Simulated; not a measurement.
# TlSi2: which structure is lowest, part 2 of 3

2 trial structures of TlSi2 are relaxed, then compared.

DFT PBE, scalar-relativistic, plane waves, PAW. The steps go on from the part before.

## Step 6: A loose first relaxation (candidate B)

The input, input.yaml:

```yaml
crystal:
  lattice:
    - [6.7045605798, 0.0, 0.0]
    - [-3.3522802899, 5.8063197833, 0.0]
    - [0.0, 0.0, 3.9209761641]
  atoms:
    - { symbol: Tl, position: [0.3333333333, 0.6666666667, 0.0] }
    - { symbol: Tl, position: [0.6666666667, 0.3333333333, 0.0] }
    - { symbol: Tl, position: [0.0, 0.0, 0.5] }
    - { symbol: Si, position: [0.256005, 0.0, 0.0] }
    - { symbol: Si, position: [0.743995, 0.743995, 0.0] }
    - { symbol: Si, position: [0.0, 0.256005, 0.0] }
    - { symbol: Si, position: [0.589005, 0.0, 0.5] }
    - { symbol: Si, position: [0.410995, 0.410995, 0.5] }
    - { symbol: Si, position: [0.0, 0.589005, 0.5] }
basis:
  ecutwfc: 420
kpoints:
  mp_grid: { grid: [3, 3, 4] }
hamiltonian:
  xc: pbe
scf:
  occupations: { method: gaussian, width: 0.1 }
  lower_state_search: "off"
output:
  forces: true
  stress: true
  eigenvalues: true
relax:
  adjacent_minimum: "off"
  f_tol: 0.04
  max_steps: 70
  cell: { stress_tol: 0.4 }
```

Run with:

```bash
$ dft run input.yaml --threads 1 --pin off --max-ram 2560MiB --backend cpu --events-out ev --progress --plain --runs-dir out
```

Log:

```text
Warning: RAYON_NUM_THREADS=1 ignored (pool sized by the plan → 1); use --threads N
Engine: dft, x86_64-unknown-linux-gnu
Pseudopotentials: kind: paw
Pseudopotential: Tl, paw, valence charge 13, recommended cutoff 420 eV (normal), Tl.paw
Pseudopotential: Si, paw, valence charge 4, recommended cutoff 420 eV (normal), Si.paw
Functional definition: PBE
  parameter kappa = 0.804
  parameter beta = 0.06672455060314922
  exchange = pbe_x(kappa = kappa, mu = beta*pi^2/3)
  correlation = pbe_c(beta = beta)
Crystal: 9 atoms, lattice volume = 152.639 Å³
Basis set: ecut = 420 eV, 3013 PW (Γ), exchange–correlation on 90×90×54 points (8 copies of the dense FFT grid, shifted against one another)
Bands: 41, of which v1, the nominal top of the filled ones, is band 32 counted from 1 (31 counted from 0)
Symmetry: 12 space group operations
Space group: P-62m (ITA 189), of the structure as read, at distance tolerance 5.3e-5 Å
k-points: 9 of 36 (time reversal used)
Non-local potential: Tl, projectors of the file, l = 0: 2, l = 1: 2, l = 2: 2, l = 3: 1
Non-local potential: Si, projectors of the file, l = 0: 2, l = 1: 2, l = 2: 2
PAW form: soft (Blöchl's): semilocal exchange-correlation on the pseudo side does not see the compensation charge
PAW one-centre angular grid: Tl, 590 points (default); XC on 64 Gauss nodes
PAW one-centre angular grid: Si, 110 points (default); XC on 64 Gauss nodes
Initial density: superposition of atomic densities (neutral atoms: chi_scale 0, normalization atom), corrected by the library's trained network
Initial wavefunctions: pseudopotential atomic-orbital guess
Functional: x = pbe(κ = 0.804, μ = 0.2195149727645171), c = pbe(β = 0.06672455060314922)
SCF iter   1: F=—  HF=-38135.705168 eV  |F-HF|=—  |Δ(HF+E_count)|=         —  Δρ=3.48e-3  dr2=3.65e-2  ethr=1.77e-3  ⟨swp⟩=8.4  Hψ=1820  notcnv=0  defer=1
preconditioner: auto → Kerker (q_TF=auto, 2.354 Å⁻¹)  [metal: Δε(μ)=0.044 eV  Ē_g=11.006 eV  σ=0.100 eV  W_gap=0.24  n_scr=32 (ndim 8)  ℏωp=23.9 eV  f_vac=0.000  D(μ)=3.31/eV (n_scr^D=26)]
SCF iter   2: F=—  HF=-38135.699906 eV  |F-HF|=—  |Δ(HF+E_count)|=   5.26e-3  Δρ=2.16e-3  dr2=1.32e-2  ethr=5.80e-5  ⟨swp⟩=1.2  Hψ=476  notcnv=0  defer=1
SCF iter   3: F=—  HF=-38135.696641 eV  |F-HF|=—  |Δ(HF+E_count)|=   3.27e-3  Δρ=3.31e-4  dr2=2.87e-4  ethr=2.09e-5  ⟨swp⟩=2.0  Hψ=462  notcnv=0  defer=1
SCF iter   4: F=—  HF=-38135.696601 eV  |F-HF|=—  |Δ(HF+E_count)|=   4.05e-5  Δρ=1.27e-4  dr2=2.57e-5  ethr=4.55e-7  ⟨swp⟩=2.1  Hψ=502  notcnv=0  defer=1
SCF iter   5: F=—  HF=-38135.696585 eV  |F-HF|=—  |Δ(HF+E_count)|=   1.52e-5  Δρ=1.84e-5  dr2=4.70e-7  ethr=4.08e-8  ⟨swp⟩=2.6  Hψ=568  notcnv=0  defer=1
SCF iter   6: F=-38135.696586 eV  HF=-38135.696586 eV  |F-HF|=1.91e-8  |Δ(HF+E_count)|=   7.70e-8  Δρ=4.67e-6  dr2=4.13e-8  ethr=1.59e-10  ⟨swp⟩=8.6  Hψ=1714  notcnv=0
SCF 1 converged in 6 iterations: F = -38135.696586 eV  dr2 = 4.13e-8
relax step   1: F+E_penalty+E_count = -38135.69658551 eV  Δ(F+E_penalty+E_count) = +0.000e0 eV  max|allowed force component| = 7.641e-1 eV/Å  Δτ_max = 0.0000 Å  P = +26.556 GPa  Ω = 152.639 Å³  (6 SCF iters, dr2 threshold 1.00e-7 eV, accepted)
Crystal: 9 atoms, lattice volume = 175.172 Å³
Basis set: ecut = 420 eV, 3427 PW (Γ), exchange–correlation on 90×90×54 points (8 copies of the dense FFT grid, shifted against one another)
Initial density: handed on by an earlier stage of this run
Initial wavefunctions: those handed on with the density
iter 1 solved again at ethr=2.30e-4 eV; its pass at ethr=3.10e-3 eV (dr2=1.45e-1 eV) is discarded
SCF iter   1: F=—  HF=-38138.192994 eV  |F-HF|=—  |Δ(HF+E_count)|=         —  Δρ=6.62e-3  dr2=1.49e-1  ethr=2.30e-4  ⟨swp⟩=1.1  Hψ=2040  notcnv=0
preconditioner: auto → Kerker (q_TF=auto, 2.301 Å⁻¹)  [metal: Δε(μ)=0.014 eV  Ē_g=10.478 eV  σ=0.100 eV  W_gap=0.08  n_scr=32 (ndim 8)  ℏωp=22.3 eV  f_vac=0.000  D(μ)=6.46/eV (n_scr^D=56)]
SCF iter   2: F=—  HF=-38138.153470 eV  |F-HF|=—  |Δ(HF+E_count)|=   3.95e-2  Δρ=3.81e-3  dr2=4.40e-2  ethr=2.30e-4  ⟨swp⟩=2.0  Hψ=590  notcnv=0
SCF iter   3: F=—  HF=-38138.138608 eV  |F-HF|=—  |Δ(HF+E_count)|=   1.49e-2  Δρ=6.93e-4  dr2=1.13e-3  ethr=6.98e-5  ⟨swp⟩=2.8  Hψ=636  notcnv=0
SCF iter   4: F=—  HF=-38138.138315 eV  |F-HF|=—  |Δ(HF+E_count)|=   2.93e-4  Δρ=1.01e-4  dr2=1.88e-5  ethr=1.80e-6  ⟨swp⟩=2.6  Hψ=612  notcnv=0
SCF iter   5: F=—  HF=-38138.138375 eV  |F-HF|=—  |Δ(HF+E_count)|=   6.00e-5  Δρ=2.18e-5  dr2=1.09e-6  ethr=2.99e-8  ⟨swp⟩=2.3  Hψ=547  notcnv=0
SCF iter   6: F=-38138.138376 eV  HF=-38138.138376 eV  |F-HF|=3.31e-9  |Δ(HF+E_count)|=   5.22e-8  Δρ=3.08e-6  dr2=2.13e-8  ethr=1.43e-9  ⟨swp⟩=7.2  Hψ=1490  notcnv=0
SCF 2 converged in 6 iterations: F = -38138.138376 eV  dr2 = 2.13e-8
relax step   2: F+E_penalty+E_count = -38138.13837555 eV  Δ(F+E_penalty+E_count) = -2.442e0 eV  max|allowed force component| = 5.209e-1 eV/Å  Δτ_max = 0.0481 Å  P = +9.013 GPa  Ω = 175.172 Å³  energy of the carried Pulay correction = -8.081e-3 eV  (6 SCF iters, dr2 threshold 9.00e-7 eV, accepted)
Crystal: 9 atoms, lattice volume = 189.762 Å³
Basis set: ecut = 420 eV, 3693 PW (Γ), exchange–correlation on 90×90×54 points (8 copies of the dense FFT grid, shifted against one another)
iter 1 solved again at ethr=7.16e-5 eV; its pass at ethr=3.10e-3 eV (dr2=4.51e-2 eV) is discarded
SCF iter   1: F=—  HF=-38138.838908 eV  |F-HF|=—  |Δ(HF+E_count)|=         —  Δρ=4.12e-3  dr2=4.59e-2  ethr=7.16e-5  ⟨swp⟩=1.1  Hψ=1885  notcnv=0
preconditioner: auto → Resta (q_TF=auto, 2.270 Å⁻¹)  ε∞=5.6  [insulator: Δε(μ)=0.107 eV  Ē_g=10.023 eV  σ=0.100 eV  W_gap=0.50  n_scr=32 (ndim 8)  ℏωp=21.4 eV  f_vac=0.000  D(μ)=4.77/eV (n_scr^D=32)  ε∞_Penn≈5.6]
SCF iter   2: F=—  HF=-38138.827990 eV  |F-HF|=—  |Δ(HF+E_count)|=   1.09e-2  Δρ=2.28e-3  dr2=9.82e-3  ethr=7.16e-5  ⟨swp⟩=2.2  Hψ=651  notcnv=0
preconditioner: auto → Kerker (q_TF=auto, 2.270 Å⁻¹)  [metal: Δε(μ)=0.102 eV  Ē_g=9.972 eV  σ=0.100 eV  W_gap=0.49  n_scr=32 (ndim 8)  ℏωp=21.4 eV  f_vac=0.000  D(μ)=4.85/eV (n_scr^D=32)]
SCF iter   3: F=—  HF=-38138.826449 eV  |F-HF|=—  |Δ(HF+E_count)|=   1.54e-3  Δρ=5.52e-4  dr2=4.45e-4  ethr=1.56e-5  ⟨swp⟩=2.6  Hψ=595  notcnv=0
SCF iter   4: F=—  HF=-38138.826493 eV  |F-HF|=—  |Δ(HF+E_count)|=   4.43e-5  Δρ=8.81e-5  dr2=2.32e-5  ethr=7.07e-7  ⟨swp⟩=2.0  Hψ=508  notcnv=0
SCF iter   5: F=-38138.826492 eV  HF=-38138.826492 eV  |F-HF|=2.76e-7  |Δ(HF+E_count)|=   9.80e-7  Δρ=1.27e-5  dr2=6.31e-7  ethr=1.43e-9  ⟨swp⟩=4.8  Hψ=1732  notcnv=0
SCF 3 converged in 5 iterations: F = -38138.826492 eV  dr2 = 6.31e-7
relax step   3: F+E_penalty+E_count = -38138.82649187 eV  Δ(F+E_penalty+E_count) = -6.881e-1 eV  max|allowed force component| = 4.535e-1 eV/Å  Δτ_max = 0.1143 Å  P = +2.780 GPa  Ω = 189.762 Å³  energy of the carried Pulay correction = -1.275e-2 eV  (5 SCF iters, dr2 threshold 9.00e-7 eV, accepted)
[... from here on, the SCF cycles and remarks between the steps are left out ...]
relax step   4: F+E_penalty+E_count = -38139.25416059 eV  Δ(F+E_penalty+E_count) = -4.277e-1 eV  max|allowed force component| = 6.718e-1 eV/Å  Δτ_max = 0.1949 Å  P = -0.521 GPa  Ω = 200.227 Å³  energy of the carried Pulay correction = -1.587e-2 eV  (6 SCF iters, dr2 threshold 9.00e-7 eV, accepted)
relax step   5: F+E_penalty+E_count = -38139.89326968 eV  Δ(F+E_penalty+E_count) = -6.391e-1 eV  max|allowed force component| = 7.847e-1 eV/Å  Δτ_max = 0.1952 Å  P = -0.537 GPa  Ω = 204.055 Å³  energy of the carried Pulay correction = -1.696e-2 eV  (6 SCF iters, dr2 threshold 9.00e-7 eV, accepted)
relax step   6: F+E_penalty+E_count = -38140.47668986 eV  Δ(F+E_penalty+E_count) = -5.834e-1 eV  max|allowed force component| = 6.411e-1 eV/Å  Δτ_max = 0.1295 Å  P = -1.848 GPa  Ω = 216.419 Å³  energy of the carried Pulay correction = -2.035e-2 eV  (6 SCF iters, dr2 threshold 9.00e-7 eV, accepted)
relax step   7: F+E_penalty+E_count = -38140.80379009 eV  Δ(F+E_penalty+E_count) = -3.271e-1 eV  max|allowed force component| = 3.976e-1 eV/Å  Δτ_max = 0.2000 Å  P = -0.264 GPa  Ω = 215.129 Å³  energy of the carried Pulay correction = -2.000e-2 eV  (6 SCF iters, dr2 threshold 9.00e-7 eV, accepted)
relax step   8: F+E_penalty+E_count = -38140.88899989 eV  Δ(F+E_penalty+E_count) = -8.521e-2 eV  max|allowed force component| = 2.048e-1 eV/Å  Δτ_max = 0.1940 Å  P = +0.964 GPa  Ω = 220.050 Å³  energy of the carried Pulay correction = -2.130e-2 eV  (6 SCF iters, dr2 threshold 9.00e-7 eV, accepted)
relax step   9: F+E_penalty+E_count = -38140.82121688 eV  Δ(F+E_penalty+E_count) = +6.778e-2 eV  max|allowed force component| = 2.979e-1 eV/Å  Δτ_max = 0.0838 Å  P = +1.141 GPa  Ω = 221.919 Å³  energy of the carried Pulay correction = -2.178e-2 eV  (6 SCF iters, dr2 threshold 9.00e-7 eV, rejected (line search))
relax step  10: F+E_penalty+E_count = -38140.89648370 eV  Δ(F+E_penalty+E_count) = -7.484e-3 eV  max|allowed force component| = 7.894e-2 eV/Å  Δτ_max = 0.0929 Å  P = +0.266 GPa  Ω = 220.870 Å³  energy of the carried Pulay correction = -2.151e-2 eV  (8 SCF iters, accepted)
relax step  11: F+E_penalty+E_count = -38140.91678643 eV  Δ(F+E_penalty+E_count) = -2.030e-2 eV  max|allowed force component| = 1.732e-2 eV/Å  Δτ_max = 0.0385 Å  P = +0.327 GPa  Ω = 221.337 Å³  energy of the carried Pulay correction = -2.163e-2 eV  (5 SCF iters, dr2 threshold 9.00e-7 eV, accepted)
relax step  12: F+E_penalty+E_count = -38140.91792601 eV  Δ(F+E_penalty+E_count) = -1.140e-3 eV  max|allowed force component| = 7.396e-3 eV/Å  Δτ_max = 0.0082 Å  P = -0.028 GPa  Ω = 223.037 Å³  energy of the carried Pulay correction = -2.207e-2 eV  (4 SCF iters, dr2 threshold 5.83e-7 eV, accepted)
relax step  13: F+E_penalty+E_count = -38141.01150871 eV  Δ(F+E_penalty+E_count) = -9.358e-2 eV  max|allowed force component| = 1.582e-2 eV/Å  Δτ_max = 0.0000 Å  P = +0.567 GPa  Ω = 223.037 Å³  stress off target by 7.72e-1 GPa  SCF on the basis re-selected at this cell (its energy is not comparable with the rows above)  (5 SCF iters)
relax step  14: F+E_penalty+E_count = -38141.03243343 eV  Δ(F+E_penalty+E_count) = -2.092e-2 eV  max|allowed force component| = 2.360e-2 eV/Å  Δτ_max = 0.0272 Å  P = +0.223 GPa  Ω = 228.680 Å³  energy of the carried Pulay correction = -1.126e-3 eV  (5 SCF iters, dr2 threshold 9.00e-7 eV, accepted)
relax step  15: F+E_penalty+E_count = -38141.03833787 eV  Δ(F+E_penalty+E_count) = -5.904e-3 eV  max|allowed force component| = 3.920e-2 eV/Å  Δτ_max = 0.0426 Å  P = +0.036 GPa  Ω = 234.918 Å³  energy of the carried Pulay correction = -2.524e-3 eV  (7 SCF iters, accepted)
iter 1 solved again at ethr=3.56e-7 eV; its pass at ethr=3.10e-3 eV (dr2=2.24e-4 eV) is discarded
SCF iter   1: F=—  HF=-38141.040757 eV  |F-HF|=—  |Δ(HF+E_count)|=         —  Δρ=6.56e-5  dr2=1.69e-6  ethr=3.56e-7  ⟨swp⟩=3.0  Hψ=2598  notcnv=0
preconditioner: auto → Resta (q_TF=auto, 2.191 Å⁻¹)  ε∞=4.9  [insulator: Δε(μ)=0.133 eV  Ē_g=9.684 eV  σ=0.100 eV  W_gap=0.58  n_scr=44 (ndim 8)  ℏωp=19.2 eV  f_vac=0.000  D(μ)=4.13/eV (n_scr^D=26)  ε∞_Penn≈4.9]
SCF iter   2: F=—  HF=-38141.040768 eV  |F-HF|=—  |Δ(HF+E_count)|=   1.16e-5  Δρ=3.29e-5  dr2=3.28e-7  ethr=2.68e-9  ⟨swp⟩=2.1  Hψ=646  notcnv=0
SCF iter   3: F=—  HF=-38141.040773 eV  |F-HF|=—  |Δ(HF+E_count)|=   4.80e-6  Δρ=6.50e-6  dr2=1.54e-8  ethr=5.20e-10  ⟨swp⟩=2.0  Hψ=656  notcnv=0
SCF iter   4: F=-38141.040773 eV  HF=-38141.040773 eV  |F-HF|=1.96e-10  |Δ(HF+E_count)|=   1.71e-7  Δρ=3.55e-7  dr2=1.95e-10  ethr=9.14e-12  ⟨swp⟩=6.0  Hψ=1509  notcnv=0
SCF 16 converged in 4 iterations: F = -38141.040773 eV  dr2 = 1.95e-10
relax step  16: F+E_penalty+E_count = -38141.04077324 eV  Δ(F+E_penalty+E_count) = -2.435e-3 eV  max|allowed force component| = 3.924e-2 eV/Å  Δτ_max = 0.0000 Å  P = +0.032 GPa  Ω = 234.918 Å³  stress off target by 4.42e-2 GPa  SCF on the basis re-selected at this cell (its energy is not comparable with the rows above)  (4 SCF iters)
basis re-selected at this cell: Δ(F+E_penalty+E_count) = -2.435e-3 eV, ΔP = -0.005 GPa vs the last step (what re-selecting the basis moved, of the pressure what is left beyond the Pulay correction that the steps carried, after the strain that the cell walked since its last selection, with what the two solves' SCF thresholds leave and, on support functions, any second-order correction that the steps lacked; it is no measure of the basis error at this ecutwfc). This SCF's stress stands 4.42e-2 GPa from its target on what of the cell is left free (relax.cell.stress_tol is 4.00e-1 GPa) and its largest allowed force component is 3.92e-2 eV/Å (relax.f_tol is 4.00e-2 eV/Å): within both
SCF converged after 4 iterations
Free energy (F): -38141.040773 eV
Harris-Foulkes:  -38141.040773 eV  (|F-HF|=1.96e-10)
Internal energy: -38141.020131 eV  (E = F + TS)
E sigma→0 (E₀):  -38141.030452 eV
Entropy (-TS):   -0.020642 eV (-2.294 meV/atom)
Fermi energy:    6.487050 eV
--- Per-component energies (eV) ---
  E_band       = -75.437911
  E_kinetic    = 1228.432370
  E_local      = -3716.274853  (includes V_loc(G=0)·N_el)
  E_nonlocal   = 1108.208240
  E_hartree    = 1417.129438
  E_xc         = -1016.640493
  E_vxc        = -697.616706  (∫ρ·V_xc dr)
  E_paw        = -33567.156419  (= ΣΔE_a)
  E_vpaw       = -832.445579  (= ΣTr[D̂ρ^β])
  E_aug_tail   = 0.000148  (compensation charges beyond the density's cutoff)
  E_ewald      = -3594.718562
  E_smearing   = -0.020642  (= −TS)
  E_closure    = -0.000000  (closes the sum)
  Σ components = -38141.040773   (vs F -38141.040773, Δ=0.00e0)
--- Forces (eV/Å), atoms counted from 1 ---
  atom   1  Tl    -0.00000000     0.00000000     0.00000000
  atom   2  Tl    -0.00000000    -0.00000000     0.00000000
  atom   3  Tl    -0.00000000     0.00000000     0.00000000
  atom   4  Si    -0.02207763    -0.00000000     0.00000000
  atom   5  Si     0.01103882     0.01911979     0.00000000
  atom   6  Si     0.01103882    -0.01911979     0.00000000
  atom   7  Si     0.03924067    -0.00000000     0.00000000
  atom   8  Si    -0.01962034    -0.03398342     0.00000000
  atom   9  Si    -0.01962034     0.03398342     0.00000000
  max |Σ_I F_I| component: 1.18e-16 eV/Å
--- Stress (GPa, compression-positive) ---
        0.044191      -0.000000       0.000000
       -0.000000       0.044191       0.000000
        0.000000       0.000000       0.006627
  P = ⅓ Tr σ = 0.0317 GPa (0.317 kbar)
--- Band table (eV; the first three rows and the last of 9) ---
  k-point 0: bands = ["-4.9399", "-4.9399", "-4.8342", "-4.7312", "-4.7312", "-4.6941", "-4.6649", "-4.6547", "-4.6547", "-4.6305", "-4.6305", "-4.6300", "-4.6300", "-4.6093", "-4.6093", "-4.3688", "-2.8674", "-2.8674", "-0.7727", "-0.6327", "1.8094", "1.8094", "3.1106", "3.3278", "4.0290", "4.1302", "4.1302", "4.4466", "4.4466", "6.1598", "6.1598", "7.5770", "7.5770", "7.8024", "8.4404", "8.4861", "8.8155", "8.8155", "8.8929", "9.0941", "9.2579"]
  k-point 1: bands = ["-4.9032", "-4.9032", "-4.7629", "-4.7272", "-4.7272", "-4.7171", "-4.7171", "-4.6583", "-4.6583", "-4.6464", "-4.6464", "-4.6404", "-4.6136", "-4.6136", "-4.5988", "-3.8671", "-2.3886", "-2.3886", "-0.2802", "-0.1962", "0.3000", "1.2286", "1.2286", "2.7630", "2.7630", "3.1835", "5.1436", "5.1730", "5.1730", "5.3411", "6.5768", "6.6042", "6.6042", "8.4476", "8.4476", "8.7524", "8.7524", "9.0250", "9.4710", "9.5907", "9.5907"]
  k-point 2: bands = ["-4.8507", "-4.8507", "-4.7933", "-4.7933", "-4.7250", "-4.7250", "-4.7067", "-4.6852", "-4.6852", "-4.6705", "-4.6705", "-4.6076", "-4.6076", "-4.5882", "-4.5346", "-2.5602", "-2.0086", "-1.1028", "-1.1028", "-0.8226", "-0.8226", "0.5195", "1.0859", "1.5907", "3.4853", "4.0601", "4.0601", "4.3721", "4.3721", "5.2995", "5.9627", "6.2970", "6.2970", "7.2490", "7.2490", "9.4345", "10.1192", "10.1192", "10.1536", "10.1536", "10.1747"]
  k-point 8: bands = ["-4.8329", "-4.8197", "-4.8197", "-4.7905", "-4.7414", "-4.7414", "-4.7026", "-4.7026", "-4.6911", "-4.6803", "-4.6170", "-4.6170", "-4.6078", "-4.6078", "-4.5276", "-1.8826", "-1.8826", "-1.6036", "-1.3357", "-1.3357", "-1.2822", "1.2913", "1.6573", "1.6573", "2.9676", "4.0025", "4.0025", "5.4093", "5.4093", "5.6000", "5.7992", "5.7992", "6.1349", "7.0270", "7.1432", "7.1432", "8.3169", "8.7637", "8.7637", "11.0939", "11.0939"]
--- Relaxed structure (14 steps of the walk, 13 accepted, 2 SCFs on fresh bases) ---
  F+E_penalty+E_count = -38141.04077324 eV   max|allowed force component| = 3.924e-2 eV/Å   (the final SCF, on the basis selected at the relaxed cell)
  cell:  # Å, volume = 234.9183 Å³
    - [8.028659061441028, -3.221521622967865e-34, 0.0]
    - [-4.014329530720514, 6.953022705532059, 0.0]
    - [0.0, 0.0, 4.208237310630253]
  atoms:
    - { symbol: Tl, position: [0.33333333333333337, 0.6666666666666669, 0.0] }
    - { symbol: Tl, position: [0.6666666666666667, 0.3333333333333333, 0.0] }
    - { symbol: Tl, position: [1.5784729639489877e-18, -1.3278431783270283e-18, 0.49999999999999994] }
    - { symbol: Si, position: [0.28125286559722484, -1.3278431783270285e-18, 0.0] }
    - { symbol: Si, position: [0.7187471344027752, 0.7187471344027753, 0.0] }
    - { symbol: Si, position: [0.0, 0.28125286559722484, 0.0] }
    - { symbol: Si, position: [0.4249897687332081, -1.3278431783270285e-18, 0.49999999999999994] }
    - { symbol: Si, position: [0.5750102312667917, 0.5750102312667917, 0.49999999999999994] }
    - { symbol: Si, position: [1.1102230246251565e-16, 0.4249897687332083, 0.49999999999999994] }
```

Run time: 46 s. Hardware: 1 thread of Intel Xeon 6975P-C (Granite Rapids), shared host; peak memory 0.49 GiB.

Step by step:

```
step  energy from step 1 (eV/cell)  largest force component (eV/Å)  pressure (GPa)  volume (Å³)
   1                        0.0000                          0.7641           26.56       152.64
   2                       -2.4418                          0.5209            9.01       175.17
   3                       -3.1299                          0.4535            2.78       189.76
   4                       -3.5576                          0.6718           -0.52       200.23
   5                       -4.1967                          0.7847           -0.54       204.06
   6                       -4.7801                          0.6411           -1.85       216.42
   7                       -5.1072                          0.3976           -0.26       215.13
   8                       -5.1924                          0.2048            0.96       220.05
   9                       -5.1246                          0.2979            1.14       221.92
  10                       -5.1999                          0.0789            0.27       220.87
  11                       -5.2202                          0.0173            0.33       221.34
  12                       -5.2213                          0.0074           -0.03       223.04
  13                       -5.3149                          0.0158            0.57       223.04
  14                       -5.3358                          0.0236            0.22       228.68
  15                       -5.3418                          0.0392            0.04       234.92
  16                       -5.3442                          0.0392            0.03       234.92
```

Step 1 is the start. Steps 13, 16 each repeat the geometry before them on a plane-wave basis chosen anew, so the energy can jump there without any move. Step 9 was tried and not accepted.

|  | before | after | change |
| --- | --- | --- | --- |
| a (Å) | 6.705 | 8.029 | +19.7 % |
| b (Å) | 6.705 | 8.029 | +19.7 % |
| c (Å) | 3.921 | 4.208 | +7.3 % |
| volume (Å³/atom) | 16.96 | 26.10 | +53.9 % |
| shortest distance (Å) | 2.534 | 2.400 | -5.3 % |
| space group (0.01 Å) | P-62m | P-62m | same |

The run keeps the 12 symmetry operations of the start, so it could not have lowered the symmetry.

(Continued in part 3 of 3.)
